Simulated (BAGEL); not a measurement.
**One shape, several levels: doublet CH2BBrO−**

We compute a comparison of 6 runs (UHF/STO-3G, UHF/3-21G, ROHF/6-31G*, UHF/6-31G*, ROHF/def2-SVPD, UHF/def2-SVPD) of doublet CH2BBrO−. 

The results are computed with BAGEL 1.2.2.

3 further runs of the same task are left out: 3 that didn't finish.

### Step 1. The molecule

CH2BBrO− has 6 atoms, charge -1, and is taken as a doublet. SMILES of the parent species: `BrC1BO1`. The coordinates come from a PBE0-D4/def2-TZVP relaxation. That shape belongs to the parent species and isn't relaxed for this state.

Bond lengths: Br1–C2 1.916 Å, C2–B3 1.503 Å, C2–O4 1.465 Å, B3–O4 1.336 Å, C2–H5 1.083 Å, B3–H6 1.181 Å. Angles: Br1–C2–B3 121.3°, Br1–C2–O4 115.0°, B3–C2–O4 53.5°, C2–B3–O4 61.8°, C2–O4–B3 64.7°, Br1–C2–H5 110.1°, B3–C2–H5 127.5°, O4–C2–H5 113.7°, C2–B3–H6 159.8°, O4–B3–H6 138.4°.

### Step 2. A single-point energy at UHF/STO-3G (density fitting with qzvpp-jkfit) (run 1)

hf.json reads:

```json
{ "bagel" : [

{
  "title" : "molecule",
  "basis" : "sto-3g",
  "df_basis" : "qzvpp-jkfit",
  "angstrom" : true,
  "geometry" : [
    { "atom" : "Br", "xyz" : [       1.756000,       0.575200,      -1.157900 ] },
    { "atom" : "C", "xyz" : [       0.331600,      -0.381000,      -0.305500 ] },
    { "atom" : "B", "xyz" : [      -0.547600,       0.278900,       0.720000 ] },
    { "atom" : "O", "xyz" : [      -1.006000,       0.173000,      -0.530100 ] },
    { "atom" : "H", "xyz" : [       0.407600,      -1.438100,      -0.526300 ] },
    { "atom" : "H", "xyz" : [      -0.899400,       0.728100,       1.753700 ] }
  ]
},

{ "title" : "uhf", "charge" : -1, "nopen" : 1 },

{ "title" : "print", "file" : "orbitals.molden", "orbitals" : true }

]}
```

Started as:

```console
$ BAGEL_NUM_THREADS=1 BAGEL hf.json > hf.out
```

The log of the run:

```text
* using 1 threads per process

  ===============================================================
  ===============================================================

  *** Geometry ***

  { "atom" : "Br", "xyz" : [      3.318359,      1.086970,     -2.188114 ] },
  { "atom" : "C", "xyz" : [      0.626633,     -0.719986,     -0.577311 ] },
  { "atom" : "B", "xyz" : [     -1.034814,      0.527045,      1.360603 ] },
  { "atom" : "O", "xyz" : [     -1.901064,      0.326923,     -1.001744 ] },
  { "atom" : "H", "xyz" : [      0.770252,     -2.717615,     -0.994563 ] },
  { "atom" : "H", "xyz" : [     -1.699620,      1.375910,      3.314013 ] },

  Number of auxiliary basis functions:      529

  Since a DF basis is specified, we compute 2- and 3-index integrals:
    o Being stored without compression. Storage requirement is 0.005 GB

  Number of basis functions:       35
  Number of electrons      :       56

    * METHOD: MOLECULE                             0.24

  *** Open-shell HF ***

  === Nuclear Repulsion ===
   208.0855757865

      * DIIS with orbital gradients will be used.

  === UHF iteration (sto-3g) ===
      0      -2681.11160991          0.02827322           0.07
      1      -2681.19498432          0.01242764           0.07
      2      -2681.21384470          0.00646629           0.07
      3      -2681.22007665          0.00229635           0.07
      4      -2681.22568607          0.00103552           0.07
      5      -2681.22714823          0.00025037           0.07
      6      -2681.22722893          0.00014237           0.07
      7      -2681.22726319          0.00005716           0.07
      8      -2681.22727413          0.00001752           0.07
      9      -2681.22727651          0.00000825           0.07
     10      -2681.22727704          0.00000389           0.07
     11      -2681.22727737          0.00000167           0.07
     12      -2681.22727750          0.00000074           0.07
     13      -2681.22727755          0.00000042           0.07
     14      -2681.22727757          0.00000022           0.07
     15      -2681.22727758          0.00000013           0.07
     16      -2681.22727758          0.00000005           0.07
     17      -2681.22727758          0.00000002           0.07
     18      -2681.22727758          0.00000001           0.07
    * SCF iteration converged.

    * S^2 (UHF) is 0.7662

    * Permanent dipole moment:
           (   -1.719589,     0.057849,     1.249613) a.u.

    * METHOD: UHF                                  1.50

    * METHOD: PRINT                                0.00

  ===============================================================
```

Run time: 1.9 s. Hardware: 1 thread of Arm Neoverse V1, shared host; peak memory 0.085 GiB.

### Step 3. A single-point energy at UHF/3-21G (density fitting with qzvpp-jkfit) (run 2)

job.json reads:

```json
{ "bagel" : [

{
  "title" : "molecule",
  "basis" : "3-21g",
  "df_basis" : "qzvpp-jkfit",
  "angstrom" : true,
  "geometry" : [
    { "atom" : "Br", "xyz" : [       1.756000,       0.575200,      -1.157900 ] },
    { "atom" : "C", "xyz" : [       0.331600,      -0.381000,      -0.305500 ] },
    { "atom" : "B", "xyz" : [      -0.547600,       0.278900,       0.720000 ] },
    { "atom" : "O", "xyz" : [      -1.006000,       0.173000,      -0.530100 ] },
    { "atom" : "H", "xyz" : [       0.407600,      -1.438100,      -0.526300 ] },
    { "atom" : "H", "xyz" : [      -0.899400,       0.728100,       1.753700 ] }
  ]
},

{
  "title" : "uhf",
  "charge" : -1,
  "nopen" : 1
},

{
  "title" : "print",
  "file" : "orbitals.molden",
  "orbitals" : true
}

]}
```

Started as:

```console
$ BAGEL_NUM_THREADS=1 BAGEL job.json > job.out
```

The log of the run:

```text
* using 1 threads per process

  ===============================================================
  ===============================================================

  *** Geometry ***

  { "atom" : "Br", "xyz" : [      3.318359,      1.086970,     -2.188114 ] },
  { "atom" : "C", "xyz" : [      0.626633,     -0.719986,     -0.577311 ] },
  { "atom" : "B", "xyz" : [     -1.034814,      0.527045,      1.360603 ] },
  { "atom" : "O", "xyz" : [     -1.901064,      0.326923,     -1.001744 ] },
  { "atom" : "H", "xyz" : [      0.770252,     -2.717615,     -0.994563 ] },
  { "atom" : "H", "xyz" : [     -1.699620,      1.375910,      3.314013 ] },

  Number of auxiliary basis functions:      529

  Since a DF basis is specified, we compute 2- and 3-index integrals:
    o Being stored without compression. Storage requirement is 0.012 GB

  Number of basis functions:       53
  Number of electrons      :       56

    * METHOD: MOLECULE                             0.24

  *** Open-shell HF ***

  === Nuclear Repulsion ===
   208.0855757865

      * DIIS with orbital gradients will be used.

  === UHF iteration (3-21g) ===
      0      -2697.59454172          0.04187184           0.12
      1      -2697.68144027          0.02779663           0.11
      2      -2697.70613948          0.01877093           0.11
      3      -2697.72439353          0.00201473           0.13
      4      -2697.72920692          0.00183523           0.12
      5      -2697.73124752          0.00145563           0.11
      6      -2697.73609217          0.00118303           0.11
      7      -2697.73574269          0.00080089           0.11
      8      -2697.73635938          0.00019445           0.12
      9      -2697.73641151          0.00006040           0.11
     10      -2697.73642107          0.00002619           0.11
     11      -2697.73642217          0.00001397           0.11
     12      -2697.73642253          0.00000607           0.12
     13      -2697.73642258          0.00000303           0.13
     14      -2697.73642259          0.00000127           0.12
     15      -2697.73642259          0.00000057           0.12
     16      -2697.73642260          0.00000019           0.11
     17      -2697.73642260          0.00000007           0.11
     18      -2697.73642260          0.00000004           0.11
     19      -2697.73642260          0.00000002           0.13
     20      -2697.73642260          0.00000001           0.11
     21      -2697.73642260          0.00000001           0.11
    * SCF iteration converged.

    * S^2 (UHF) is 0.7655

    * Permanent dipole moment:
           (   -1.957409,     0.194916,     1.242379) a.u.

    * METHOD: UHF                                  2.73

    * METHOD: PRINT                                0.01

  ===============================================================
```

Wall time 3.3 s (1 thread of Arm Neoverse V1, shared host); peak memory 0.094 GiB.

Runs 3 to 5 aren't shown in full; the table further down has their settings and results.

### Step 4. A single-point energy at UHF/def2-SVPD (density fitting with qzvpp-jkfit) (run 6)

input.json reads:

```json
{ "bagel": [

{
  "title": "molecule",
  "basis": "def2-svpd.json",
  "df_basis": "qzvpp-jkfit",
  "angstrom": true,
  "geometry": [
    { "atom": "Br", "xyz": [    1.756000,    0.575200,   -1.157900 ] },
    { "atom": "C", "xyz": [    0.331600,   -0.381000,   -0.305500 ] },
    { "atom": "B", "xyz": [   -0.547600,    0.278900,    0.720000 ] },
    { "atom": "O", "xyz": [   -1.006000,    0.173000,   -0.530100 ] },
    { "atom": "H", "xyz": [    0.407600,   -1.438100,   -0.526300 ] },
    { "atom": "H", "xyz": [   -0.899400,    0.728100,    1.753700 ] }
  ]
},
{
  "title": "uhf",
  "charge": -1,
  "nopen": 1
},
{
  "title": "print",
  "file": "orbitals.molden",
  "orbitals": true
}

]}
```

The basis set def2-SVPD is read from a file made from the Basis Set Exchange's data (not shown).

Started as:

```console
$ BAGEL_NUM_THREADS=1 BAGEL input.json > input.out
```

The log of the run:

```text
* using 1 threads per process

  ===============================================================
  ===============================================================

  *** Geometry ***

  { "atom" : "Br", "xyz" : [      3.318359,      1.086970,     -2.188114 ] },
  { "atom" : "C", "xyz" : [      0.626633,     -0.719986,     -0.577311 ] },
  { "atom" : "B", "xyz" : [     -1.034814,      0.527045,      1.360603 ] },
  { "atom" : "O", "xyz" : [     -1.901064,      0.326923,     -1.001744 ] },
  { "atom" : "H", "xyz" : [      0.770252,     -2.717615,     -0.994563 ] },
  { "atom" : "H", "xyz" : [     -1.699620,      1.375910,      3.314013 ] },

  Number of auxiliary basis functions:      529

  Since a DF basis is specified, we compute 2- and 3-index integrals:
    o Being stored without compression. Storage requirement is 0.061 GB

  Number of basis functions:      120
  Number of electrons      :       56

    * METHOD: MOLECULE                             0.38

  *** Open-shell HF ***

  === Nuclear Repulsion ===
   208.0855757865

      * DIIS with orbital gradients will be used.

  === UHF iteration (def2-svpd.json) ===
      0      -2710.20484337          0.03577535           0.29
      1      -2710.33586468          0.03301986           0.28
      2      -2710.40251068          0.02225754           0.28
      3      -2710.48903938          0.00225703           0.28
      4      -2710.49237896          0.00142465           0.29
      5      -2710.49390582          0.00094505           0.29
      6      -2710.49637802          0.00084469           0.29
      7      -2710.49931685          0.00057008           0.31
      8      -2710.50128630          0.00033348           0.30
      9      -2710.50120997          0.00057712           0.29
     10      -2710.50167863          0.00033190           0.29
     11      -2710.50185747          0.00022381           0.28
     12      -2710.50190396          0.00011397           0.28
     13      -2710.50194275          0.00006993           0.29
     14      -2710.50196079          0.00004424           0.29
     15      -2710.50197397          0.00003190           0.33
     16      -2710.50197891          0.00001960           0.30
     17      -2710.50198125          0.00001538           0.31
     18      -2710.50198351          0.00000737           0.30
     19      -2710.50198386          0.00000294           0.33
     20      -2710.50198388          0.00000153           0.32
     21      -2710.50198389          0.00000083           0.30
     22      -2710.50198389          0.00000049           0.33
     23      -2710.50198389          0.00000032           0.30
     24      -2710.50198389          0.00000022           0.29
     25      -2710.50198389          0.00000013           0.29
     26      -2710.50198389          0.00000008           0.30
     27      -2710.50198389          0.00000005           0.30
     28      -2710.50198389          0.00000003           0.31
     29      -2710.50198389          0.00000003           0.30
     30      -2710.50198389          0.00000002           0.30
     31      -2710.50198389          0.00000001           0.31
     32      -2710.50198389          0.00000001           0.30
    * SCF iteration converged.

    * S^2 (UHF) is 0.7617

    * Permanent dipole moment:
           (   -1.913337,    -0.116028,     1.686436) a.u.

    * METHOD: UHF                                 10.29

    * METHOD: PRINT                                0.03

  ===============================================================
```

Wall time 11 s (1 thread of Arm Neoverse V1, shared host); peak memory 0.19 GiB.

### Step 5. Overview of the runs

```csv
run,level,energy (Eh),⟨S²⟩,wall time
1,UHF/STO-3G (density fitting with qzvpp-jkfit),-2681.227278,0.766,1.9 s
2,UHF/3-21G (density fitting with qzvpp-jkfit),-2697.736423,0.765,3.3 s
3,"ROHF/6-31G* (density fitting with qzvpp-jkfit, spherical functions)",-2710.570120,0.750,5.4 s
4,"UHF/6-31G* (density fitting with qzvpp-jkfit, spherical functions)",-2710.574016,0.766,5.4 s
5,ROHF/def2-SVPD (density fitting with qzvpp-jkfit),-2710.499366,0.750,11 s
6,UHF/def2-SVPD (density fitting with qzvpp-jkfit),-2710.501984,0.762,11 s
```

### Step 6. Summary of results

```
           quantity           value
run 6: total energy  -2710.50198 Eh
        run 6: ⟨S²⟩           0.762
```

What this shows: In run 1 the basis is minimal, so the values are rough. All runs together took 39 s, the longest 11 s.
